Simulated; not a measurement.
# MoSe: energy against volume

Aim, for MoSe: follow the energy without spin against volume.

Method: DFT r2SCAN+U, scalar-relativistic, plane waves, PAW.

## Step 1: The system as given

The structure is cubic, space group Fm-3m (No. 225). The conventional cell has a = 5.713 Å, b = 5.713 Å, c = 5.713 Å, α = 90.00°, β = 90.00°, γ = 90.00°. Mo (site symmetry m-3m) has 6 Se at 2.86 Å in its first shell of neighbours. Se (site symmetry m-3m) has 6 Mo at 2.86 Å in its first shell of neighbours.

Coordinates:

```cif
data_structure
_symmetry_space_group_name_H-M 'P 1'
_symmetry_Int_Tables_number 1
_cell_length_a 4.0397
_cell_length_b 4.0397
_cell_length_c 4.0397
_cell_angle_alpha 60.000
_cell_angle_beta 60.000
_cell_angle_gamma 60.000
_cell_volume 46.61
loop_
_atom_site_label
_atom_site_type_symbol
_atom_site_fract_x
_atom_site_fract_y
_atom_site_fract_z
_atom_site_occupancy
Mo1 Mo 0.00000 0.00000 0.00000 1
Se1 Se 0.50000 0.50000 0.50000 1
```

This cell was relaxed beforehand with the same method: volume 23.31 Å³/atom, gap on the mesh none (metal), site moments up to 3.4 μB.

This is a hypothetical structure, made by putting the elements on a prototype's sites.

## Step 2: V/V0 = 0.8, start: no spin polarisation

File input.yaml:

```yaml
crystal:
  lattice:
    - [0.0, 2.6517108448, 2.6517108448]
    - [2.6517108448, 0.0, 2.6517108448]
    - [2.6517108448, 2.6517108448, 0.0]
  atoms:
    - { symbol: Mo, position: [0.0, 0.0, 0.0] }
    - { symbol: Se, position: [0.5, 0.5, 0.5] }
basis:
  ecutwfc: 500
kpoints:
  mp_grid: { grid: [12, 12, 12] }
hamiltonian:
  xc: r2scan
  hubbard: { sites: [{ species: Mo, l: d, u_eff: 4.38 }] }
scf:
  occupations: { method: gaussian, width: 0.1 }
output:
  forces: true
  stress: true
  eigenvalues: true
```

Launch:

```console
$ dft run input.yaml --threads 1 --pin off --max-ram 2560MiB --backend cpu --events-out ev --progress --plain --runs-dir out
```

Standard output (excerpt; [...] marks lines left out):

```text
Warning: RAYON_NUM_THREADS=1 ignored (pool sized by the plan → 1); use --threads N
Mo: projections on atomic orbitals take those of the free atom [Ar 3d10] 4s2 4p6 4d5 5s1, of charge +0.00 (hamiltonian.pseudopotentials.projection_atoms); the dataset's partial waves leave at most 6.0e-6 of an orbital's norm unspanned inside its sphere
Se: projections on atomic orbitals take those of the free atom [Ar] 3d10 4s2 4p4, of charge +0.00 (hamiltonian.pseudopotentials.projection_atoms); the dataset's partial waves leave at most 2.3e-6 of an orbital's norm unspanned inside its sphere
[...]
Pseudopotentials: kind: paw
Pseudopotential: Mo, paw, valence charge 14, recommended cutoff 500 eV (meta_gga), Mo.paw
Pseudopotential: Se, paw, valence charge 16, recommended cutoff 500 eV (meta_gga), Se.paw
Functional definition: r2SCAN
[...]
Crystal: 2 atoms, lattice volume = 37.291 Å³
Basis set: ecut = 500 eV, 941 PW (Γ), exchange–correlation on 120×120×120 points (64 copies of the dense FFT grid, shifted against one another)
Bands: 19, of which v1, the nominal top of the filled ones, is band 15 counted from 1 (14 counted from 0)
Symmetry: 48 space group operations
Space group: Fm-3m (ITA 225), of the structure as read, at distance tolerance 3.3e-5 Å
k-points: 72 of 1728
[...]
SCF iter   1: F=—  HF=-10439.141036 eV  |F-HF|=—  |Δ(HF+E_count)|=         —  Δρ=3.68e-2  dr2=4.92e-1  dr2_τ=3.22e-2  ethr=1.64e-3  ⟨swp⟩=1.0  Hψ=7810  notcnv=0
[...]
SCF iter  10: F=-10439.682057 eV  HF=-10439.682057 eV  |F-HF|=2.89e-9  |Δ(HF+E_count)|=   1.92e-7  Δρ=4.72e-6  dr2=9.28e-9  dr2_τ=9.44e-10  ethr=3.33e-10  ⟨swp⟩=5.1  Hψ=5555  notcnv=0
[...]
SCF converged after 10 iterations
Free energy (F): -10439.682057 eV
[...]
E sigma→0 (E₀):  -10439.672367 eV
Entropy (-TS):   -0.019380 eV (-9.690 meV/atom)
Fermi energy:    14.960557 eV
[...]
--- Forces (eV/Å), atoms counted from 1 ---
  atom   1  Mo    -0.00000000    -0.00000000    -0.00000000
  atom   2  Se     0.00000000    -0.00000000     0.00000000
[...]
--- Stress (GPa, compression-positive) ---
       -0.193854       0.000000       0.000000
        0.000000      -0.193854      -0.000000
        0.000000       0.000000      -0.193854
  P = ⅓ Tr σ = -0.1939 GPa (-1.939 kbar)
--- Band table (eV; the first three rows and the last of 72) ---
  k-point 0: bands = ["-47.6194", "-34.2184", "-34.2184", "-34.2032", "-34.2032", "-34.2032", "-20.9934", "-20.9934", "-20.9934", "-0.6746", "12.7726", "12.7726", "12.7726", "13.1752", "13.1752", "13.1752", "15.3766", "15.3766", "18.6470"]
[...]
Occupation matrices written to <dir>
```

Wall time 5.3 s (1 thread of Oxide Virtual Turin-like (Zen 5), shared host); peak memory 0.56 GiB.

This run gives -5219.8362 eV/atom at zero smearing, pressure -0.19 GPa and no gap on the mesh. The log warns that the count of filled bands differs between k-points.

## Step 3: V/V0 = 0.86, start: no spin polarisation

input.yaml, as its differences from that of step 2:

```diff
@@ -2,5 +2,5 @@
   lattice:
-    - [0.0, 2.6517108448, 2.6517108448]
-    - [2.6517108448, 0.0, 2.6517108448]
-    - [2.6517108448, 2.6517108448, 0.0]
+    - [0.0, 2.7164120783, 2.7164120783]
+    - [2.7164120783, 0.0, 2.7164120783]
+    - [2.7164120783, 2.7164120783, 0.0]
   atoms:
```

Launch:

```console
$ dft run input.yaml --threads 1 --pin off --max-ram 2560MiB --backend cpu --events-out ev --progress --plain --runs-dir out
```

Standard output (excerpt; [...] marks lines left out):

```text
Warning: RAYON_NUM_THREADS=1 ignored (pool sized by the plan → 1); use --threads N
Mo: projections on atomic orbitals take those of the free atom [Ar 3d10] 4s2 4p6 4d5 5s1, of charge +0.00 (hamiltonian.pseudopotentials.projection_atoms); the dataset's partial waves leave at most 6.0e-6 of an orbital's norm unspanned inside its sphere
Se: projections on atomic orbitals take those of the free atom [Ar] 3d10 4s2 4p4, of charge +0.00 (hamiltonian.pseudopotentials.projection_atoms); the dataset's partial waves leave at most 2.3e-6 of an orbital's norm unspanned inside its sphere
[...]
Pseudopotentials: kind: paw
Pseudopotential: Mo, paw, valence charge 14, recommended cutoff 500 eV (meta_gga), Mo.paw
Pseudopotential: Se, paw, valence charge 16, recommended cutoff 500 eV (meta_gga), Se.paw
Functional definition: r2SCAN
[...]
Crystal: 2 atoms, lattice volume = 40.088 Å³
[...]
SCF iter  10: F=-10439.615875 eV  HF=-10439.615875 eV  |F-HF|=1.81e-9  |Δ(HF+E_count)|=   3.64e-7  Δρ=4.22e-6  dr2=9.42e-9  dr2_τ=1.21e-9  ethr=3.33e-10  ⟨swp⟩=3.0  Hψ=5581  notcnv=0
[...]
SCF converged after 10 iterations
Free energy (F): -10439.615875 eV
[...]
E sigma→0 (E₀):  -10439.603684 eV
Entropy (-TS):   -0.024382 eV (-12.191 meV/atom)
Fermi energy:    13.499537 eV
[...]
--- Forces (eV/Å), atoms counted from 1 ---
  atom   1  Mo    -0.00000000     0.00000000     0.00000000
  atom   2  Se     0.00000000     0.00000000    -0.00000000
[...]
--- Stress (GPa, compression-positive) ---
       -6.909706      -0.000000       0.000000
       -0.000000      -6.909706       0.000000
        0.000000       0.000000      -6.909706
  P = ⅓ Tr σ = -6.9097 GPa (-69.097 kbar)
--- Band table (eV; the first three rows and the last of 72) ---
  k-point 0: bands = ["-49.0535", "-35.4117", "-35.4117", "-35.3990", "-35.3990", "-35.3990", "-22.4111", "-22.4111", "-22.4111", "-1.5710", "11.5758", "11.5758", "11.5758", "11.8677", "11.8677", "11.8677", "14.2825", "14.2825", "16.7209"]
[...]
Occupation matrices written to <dir>
```

Run time: 5.2 s. Hardware: 1 thread of Oxide Virtual Turin-like (Zen 5), shared host; peak memory 0.57 GiB.

Read-out: -5219.8018 eV/atom at zero smearing, pressure -6.91 GPa and no gap on the mesh. The log warns that the count of filled bands differs between k-points.

## Step 4: V/V0 = 0.92, start: no spin polarisation

input.yaml, as its differences from that of step 3:

```diff
@@ -2,5 +2,5 @@
   lattice:
-    - [0.0, 2.7164120783, 2.7164120783]
-    - [2.7164120783, 0.0, 2.7164120783]
-    - [2.7164120783, 2.7164120783, 0.0]
+    - [0.0, 2.7781697501, 2.7781697501]
+    - [2.7781697501, 0.0, 2.7781697501]
+    - [2.7781697501, 2.7781697501, 0.0]
   atoms:
```

Launch:

```console
$ dft run input.yaml --threads 1 --pin off --max-ram 2560MiB --backend cpu --events-out ev --progress --plain --runs-dir out
```

Standard output (excerpt; [...] marks lines left out):

```text
Warning: RAYON_NUM_THREADS=1 ignored (pool sized by the plan → 1); use --threads N
Mo: projections on atomic orbitals take those of the free atom [Ar 3d10] 4s2 4p6 4d5 5s1, of charge +0.00 (hamiltonian.pseudopotentials.projection_atoms); the dataset's partial waves leave at most 6.0e-6 of an orbital's norm unspanned inside its sphere
Se: projections on atomic orbitals take those of the free atom [Ar] 3d10 4s2 4p4, of charge +0.00 (hamiltonian.pseudopotentials.projection_atoms); the dataset's partial waves leave at most 2.3e-6 of an orbital's norm unspanned inside its sphere
[...]
Pseudopotentials: kind: paw
Pseudopotential: Mo, paw, valence charge 14, recommended cutoff 500 eV (meta_gga), Mo.paw
Pseudopotential: Se, paw, valence charge 16, recommended cutoff 500 eV (meta_gga), Se.paw
Functional definition: r2SCAN
[...]
Crystal: 2 atoms, lattice volume = 42.885 Å³
[...]
SCF iter  10: F=-10439.454527 eV  HF=-10439.454527 eV  |F-HF|=4.07e-9  |Δ(HF+E_count)|=   7.04e-8  Δρ=5.41e-6  dr2=1.79e-8  dr2_τ=9.42e-10  ethr=3.33e-10  ⟨swp⟩=3.2  Hψ=5149  notcnv=0
[...]
SCF converged after 10 iterations
Free energy (F): -10439.454527 eV
[...]
E sigma→0 (E₀):  -10439.439410 eV
Entropy (-TS):   -0.030233 eV (-15.117 meV/atom)
Fermi energy:    12.216654 eV
[...]
--- Forces (eV/Å), atoms counted from 1 ---
  atom   1  Mo    -0.00000000     0.00000000     0.00000000
  atom   2  Se     0.00000000     0.00000000    -0.00000000
[...]
--- Stress (GPa, compression-positive) ---
      -11.255963      -0.000000       0.000000
        0.000000     -11.255963      -0.000000
        0.000000       0.000000     -11.255963
  P = ⅓ Tr σ = -11.2560 GPa (-112.560 kbar)
--- Band table (eV; the first three rows and the last of 72) ---
  k-point 0: bands = ["-50.3081", "-36.4610", "-36.4610", "-36.4503", "-36.4503", "-36.4503", "-23.6533", "-23.6533", "-23.6533", "-2.3585", "10.5147", "10.5147", "10.5147", "10.7316", "10.7316", "10.7316", "13.3164", "13.3164", "15.0557"]
[...]
Occupation matrices written to <dir>
```

Wall time 5.3 s (1 thread of Oxide Virtual Turin-like (Zen 5), shared host); peak memory 0.57 GiB.

Result: -5219.7197 eV/atom at zero smearing, pressure -11.26 GPa and no gap on the mesh. The log warns that the count of filled bands differs between k-points.

## Step 5: V/V0 = 0.96, start: no spin polarisation

input.yaml, as its differences from that of step 4:

```diff
@@ -2,5 +2,5 @@
   lattice:
-    - [0.0, 2.7781697501, 2.7781697501]
-    - [2.7781697501, 0.0, 2.7781697501]
-    - [2.7781697501, 2.7781697501, 0.0]
+    - [0.0, 2.8178632522, 2.8178632522]
+    - [2.8178632522, 0.0, 2.8178632522]
+    - [2.8178632522, 2.8178632522, 0.0]
   atoms:
@@ -21 +21,5 @@
   eigenvalues: true
+  write_density: true
+  write_potential: true
+  elf: true
+  volumetric_format: npy
```

Launch:

```console
$ dft run input.yaml --threads 1 --pin off --max-ram 2560MiB --backend cpu --events-out ev --progress --plain --runs-dir out
```

Standard output (excerpt; [...] marks lines left out):

```text
Warning: RAYON_NUM_THREADS=1 ignored (pool sized by the plan → 1); use --threads N
Mo: projections on atomic orbitals take those of the free atom [Ar 3d10] 4s2 4p6 4d5 5s1, of charge +0.00 (hamiltonian.pseudopotentials.projection_atoms); the dataset's partial waves leave at most 6.0e-6 of an orbital's norm unspanned inside its sphere
Se: projections on atomic orbitals take those of the free atom [Ar] 3d10 4s2 4p4, of charge +0.00 (hamiltonian.pseudopotentials.projection_atoms); the dataset's partial waves leave at most 2.3e-6 of an orbital's norm unspanned inside its sphere
[...]
Pseudopotentials: kind: paw
Pseudopotential: Mo, paw, valence charge 14, recommended cutoff 500 eV (meta_gga), Mo.paw
Pseudopotential: Se, paw, valence charge 16, recommended cutoff 500 eV (meta_gga), Se.paw
Functional definition: r2SCAN
[...]
Crystal: 2 atoms, lattice volume = 44.750 Å³
[...]
SCF iter  10: F=-10439.311420 eV  HF=-10439.311420 eV  |F-HF|=1.36e-9  |Δ(HF+E_count)|=   5.19e-7  Δρ=4.34e-6  dr2=1.11e-8  dr2_τ=3.69e-10  ethr=3.33e-10  ⟨swp⟩=8.4  Hψ=8739  notcnv=0
[...]
SCF converged after 10 iterations
Free energy (F): -10439.311420 eV
[...]
E sigma→0 (E₀):  -10439.294356 eV
Entropy (-TS):   -0.034127 eV (-17.063 meV/atom)
Fermi energy:    11.444703 eV
[...]
--- Forces (eV/Å), atoms counted from 1 ---
  atom   1  Mo    -0.00000000     0.00000000     0.00000000
  atom   2  Se     0.00000000    -0.00000000     0.00000000
[...]
--- Stress (GPa, compression-positive) ---
      -13.234590      -0.000000       0.000000
       -0.000000     -13.234590       0.000000
       -0.000000       0.000000     -13.234590
  P = ⅓ Tr σ = -13.2346 GPa (-132.346 kbar)
--- Band table (eV; the first three rows and the last of 72) ---
  k-point 0: bands = ["-51.0604", "-37.0928", "-37.0928", "-37.0833", "-37.0833", "-37.0833", "-24.3992", "-24.3992", "-24.3992", "-2.8336", "9.8712", "9.8712", "9.8712", "10.0537", "10.0537", "10.0537", "12.7325", "12.7325", "14.0674"]
[...]
Occupation matrices written to <dir>
```

Run time: 6.6 s. Hardware: 1 thread of Oxide Virtual Turin-like (Zen 5), shared host; peak memory 0.57 GiB.

The maps below are laid out on this run's own conventional cell (a, b, c = 5.636, 5.636, 5.636 Å).

Density in a lattice plane of the grid's cell (edges 5.64 and 5.64 Å, at 0.000 of the third edge), which holds Mo and Se.

Ten even steps from ' ' (0.08 e/Å³) to '@' (45.38 e/Å³):
```
....                ..--++--..                ..
                        ..                      
                                                
                                                
                                                
                                                
                                                
..                                              
++--..                ......                ..--
@@**..              ..........              ..**
++--..                ......                ..--
..                                              
                                                
                                                
                                                
                                                
                                                
                        ..                      
....                ..--++--..                ..
......              ..**@@**..              ....
```
Columns run along the first of these edges and rows up along the second, over one cell in 24 and 20 even steps from the bottom left corner. Atoms in the plane (fractional): Mo at (0.00, 0.00), Mo at (0.50, 0.50), Se at (0.00, 0.50), Se at (0.50, 0.00).

ELF in the same plane.

Ten even steps from ' ' (0.05) to '@' (0.80):
```
**##%%**..  --%%@@@@##==::==##@@@@%%::  ..**%%##
##%%%%++::  ::##@@@@@@%%##%%@@@@@@##::  ::++%%%%
::------....::++##@@@@@@@@@@@@@@##++::....------
      ........::==**##%%%%%%%%**==::........    
----::::....  ....::::----::::::....  ....::::::
%%%%##**==::........          ........::==**%%%%
@@@@@@@@##++::....------::------....::++##@@@@@@
##%%@@@@@@##::  ::++%%%%##%%%%++::  ::##@@@@@@%%
::==##@@@@%%--  ..**%%##**##%%**..  ::%%@@@@##==
  ..**@@@@%%--  ..==##++::++##==..  --%%@@@@**..
::==##@@@@%%::  ..**%%##**##%%**..  --%%@@@@##==
##%%@@@@@@##::  ::++%%%%##%%%%++::  ::##@@@@@@%%
@@@@@@@@##++::....------::------....::++##@@@@@@
%%%%%%**==::........          ........::==**##%%
--::::::....  ....::::::----::::....  ....::::--
      ........::==**%%%%%%%%##**==::........    
::------....::++##@@@@@@@@@@@@@@##++::....------
##%%%%++::  ::##@@@@@@%%##%%@@@@@@##::  ::++%%%%
**##%%**..  ::%%@@@@##==::==##@@@@%%--  ..**%%##
::++##==..  --%%@@@@**..  ..**@@@@%%--  ..==##++
```
Columns run along the first of these edges and rows up along the second, over one cell in 24 and 20 even steps from the bottom left corner. Atoms in the plane (fractional): Mo at (0.00, 0.00), Mo at (0.50, 0.50), Se at (0.00, 0.50), Se at (0.50, 0.00).

Both are smooth fields of the valence electrons: close to the nuclei they are not physical.

Outside the cores ELF peaks at 0.80 in the shell around Se, 0.8 Å from Se.

Read-out: -5219.6472 eV/atom at zero smearing, pressure -13.23 GPa and no gap on the mesh. The log warns that the count of filled bands differs between k-points.

## Step 6: V/V0 = 1, start: no spin polarisation

input.yaml, as its differences from that of step 5:

```diff
@@ -2,5 +2,5 @@
   lattice:
-    - [0.0, 2.8178632522, 2.8178632522]
-    - [2.8178632522, 0.0, 2.8178632522]
-    - [2.8178632522, 2.8178632522, 0.0]
+    - [0.0, 2.856468916, 2.856468916]
+    - [2.856468916, 0.0, 2.856468916]
+    - [2.856468916, 2.856468916, 0.0]
   atoms:
```

Launch:

```console
$ dft run input.yaml --threads 1 --pin off --max-ram 2560MiB --backend cpu --events-out ev --progress --plain --runs-dir out
```

Standard output (excerpt; [...] marks lines left out):

```text
Warning: RAYON_NUM_THREADS=1 ignored (pool sized by the plan → 1); use --threads N
Mo: projections on atomic orbitals take those of the free atom [Ar 3d10] 4s2 4p6 4d5 5s1, of charge +0.00 (hamiltonian.pseudopotentials.projection_atoms); the dataset's partial waves leave at most 6.0e-6 of an orbital's norm unspanned inside its sphere
Se: projections on atomic orbitals take those of the free atom [Ar] 3d10 4s2 4p4, of charge +0.00 (hamiltonian.pseudopotentials.projection_atoms); the dataset's partial waves leave at most 2.3e-6 of an orbital's norm unspanned inside its sphere
[...]
Pseudopotentials: kind: paw
Pseudopotential: Mo, paw, valence charge 14, recommended cutoff 500 eV (meta_gga), Mo.paw
Pseudopotential: Se, paw, valence charge 16, recommended cutoff 500 eV (meta_gga), Se.paw
Functional definition: r2SCAN
[...]
Crystal: 2 atoms, lattice volume = 46.614 Å³
[...]
SCF iter  10: F=-10439.148562 eV  HF=-10439.148562 eV  |F-HF|=1.96e-9  |Δ(HF+E_count)|=   5.94e-7  Δρ=4.18e-6  dr2=8.60e-9  dr2_τ=2.69e-10  ethr=3.33e-10  ⟨swp⟩=8.2  Hψ=8706  notcnv=0
[...]
SCF converged after 10 iterations
Free energy (F): -10439.148562 eV
[...]
E sigma→0 (E₀):  -10439.129654 eV
Entropy (-TS):   -0.037818 eV (-18.909 meV/atom)
Fermi energy:    10.730648 eV
[...]
--- Forces (eV/Å), atoms counted from 1 ---
  atom   1  Mo    -0.00000000     0.00000000    -0.00000000
  atom   2  Se     0.00000000    -0.00000000    -0.00000000
[...]
--- Stress (GPa, compression-positive) ---
      -14.672554      -0.000000       0.000000
        0.000000     -14.672554      -0.000000
        0.000000       0.000000     -14.672554
  P = ⅓ Tr σ = -14.6726 GPa (-146.726 kbar)
--- Band table (eV; the first three rows and the last of 72) ---
  k-point 0: bands = ["-51.7543", "-37.6770", "-37.6770", "-37.6684", "-37.6684", "-37.6684", "-25.0879", "-25.0879", "-25.0879", "-3.2745", "9.2722", "9.2722", "9.2722", "9.4306", "9.4306", "9.4306", "12.1904", "12.1904", "13.1635"]
[...]
Occupation matrices written to <dir>
```

Run time: 8.5 s. Hardware: 1 thread of Oxide Virtual Turin-like (Zen 5), shared host; peak memory 0.57 GiB.

Axes a, b and c in the maps are those of this run's conventional cell (a, b, c = 5.713, 5.713, 5.713 Å).

Density in a lattice plane of the grid's cell (edges 5.71 and 5.71 Å, at 0.000 of the third edge), which holds Mo and Se.

Ten even steps from '0' (0.08 e/Å³) to '9' (38.19 e/Å³):
```
111000000013531000000011
000000000000000000000000
000000000000000000000000
000000000000000000000000
000000000000000000000000
000000000000000000000000
000000000000000000000000
000000000000000000000000
531000000011111000000013
972000000011111000000027
531000000011111000000013
000000000000000000000000
000000000000000000000000
000000000000000000000000
000000000000000000000000
000000000000000000000000
000000000000000000000000
000000000000000000000000
111000000013531000000011
111000000027972000000011
```
Columns run along the first of these edges and rows up along the second, over one cell in 24 and 20 even steps from the bottom left corner. Atoms in the plane (fractional): Mo at (0.00, 0.00), Mo at (0.50, 0.50), Se at (0.00, 0.50), Se at (0.50, 0.00).

ELF in the same plane.

Values, 12 rows by 12 columns:
```
0.60 0.72 0.18 0.28 0.76 0.72 0.52 0.72 0.76 0.28 0.18 0.71
0.08 0.18 0.17 0.20 0.59 0.76 0.80 0.76 0.59 0.20 0.17 0.18
0.31 0.28 0.20 0.12 0.20 0.28 0.31 0.28 0.20 0.12 0.20 0.28
0.80 0.76 0.59 0.20 0.17 0.18 0.08 0.18 0.17 0.20 0.59 0.76
0.52 0.72 0.76 0.28 0.18 0.72 0.60 0.71 0.18 0.28 0.76 0.72
0.08 0.52 0.80 0.31 0.08 0.60 0.24 0.60 0.08 0.31 0.80 0.52
0.52 0.72 0.76 0.28 0.18 0.71 0.60 0.72 0.18 0.28 0.76 0.72
0.80 0.76 0.59 0.20 0.17 0.18 0.08 0.18 0.17 0.20 0.59 0.76
0.31 0.28 0.20 0.12 0.20 0.28 0.31 0.28 0.20 0.12 0.20 0.28
0.08 0.18 0.17 0.20 0.59 0.76 0.80 0.76 0.59 0.20 0.17 0.18
0.60 0.71 0.18 0.28 0.76 0.72 0.52 0.72 0.76 0.28 0.18 0.72
0.24 0.60 0.08 0.31 0.80 0.52 0.08 0.52 0.80 0.31 0.08 0.60
```
Columns run along the first of these edges and rows up along the second, over one cell in 12 and 12 even steps from the bottom left corner. Atoms in the plane (fractional): Mo at (0.00, 0.00), Mo at (0.50, 0.50), Se at (0.00, 0.50), Se at (0.50, 0.00).

Both are smooth fields of the valence electrons: close to the nuclei they are not physical.

Outside the cores ELF peaks at 0.80 in the shell around Se, 1.0 Å from Se.

Read-out: -5219.5648 eV/atom at zero smearing, pressure -14.67 GPa and no gap on the mesh. The log warns that the count of filled bands differs between k-points.

(Part 1 of 2 ends here.)
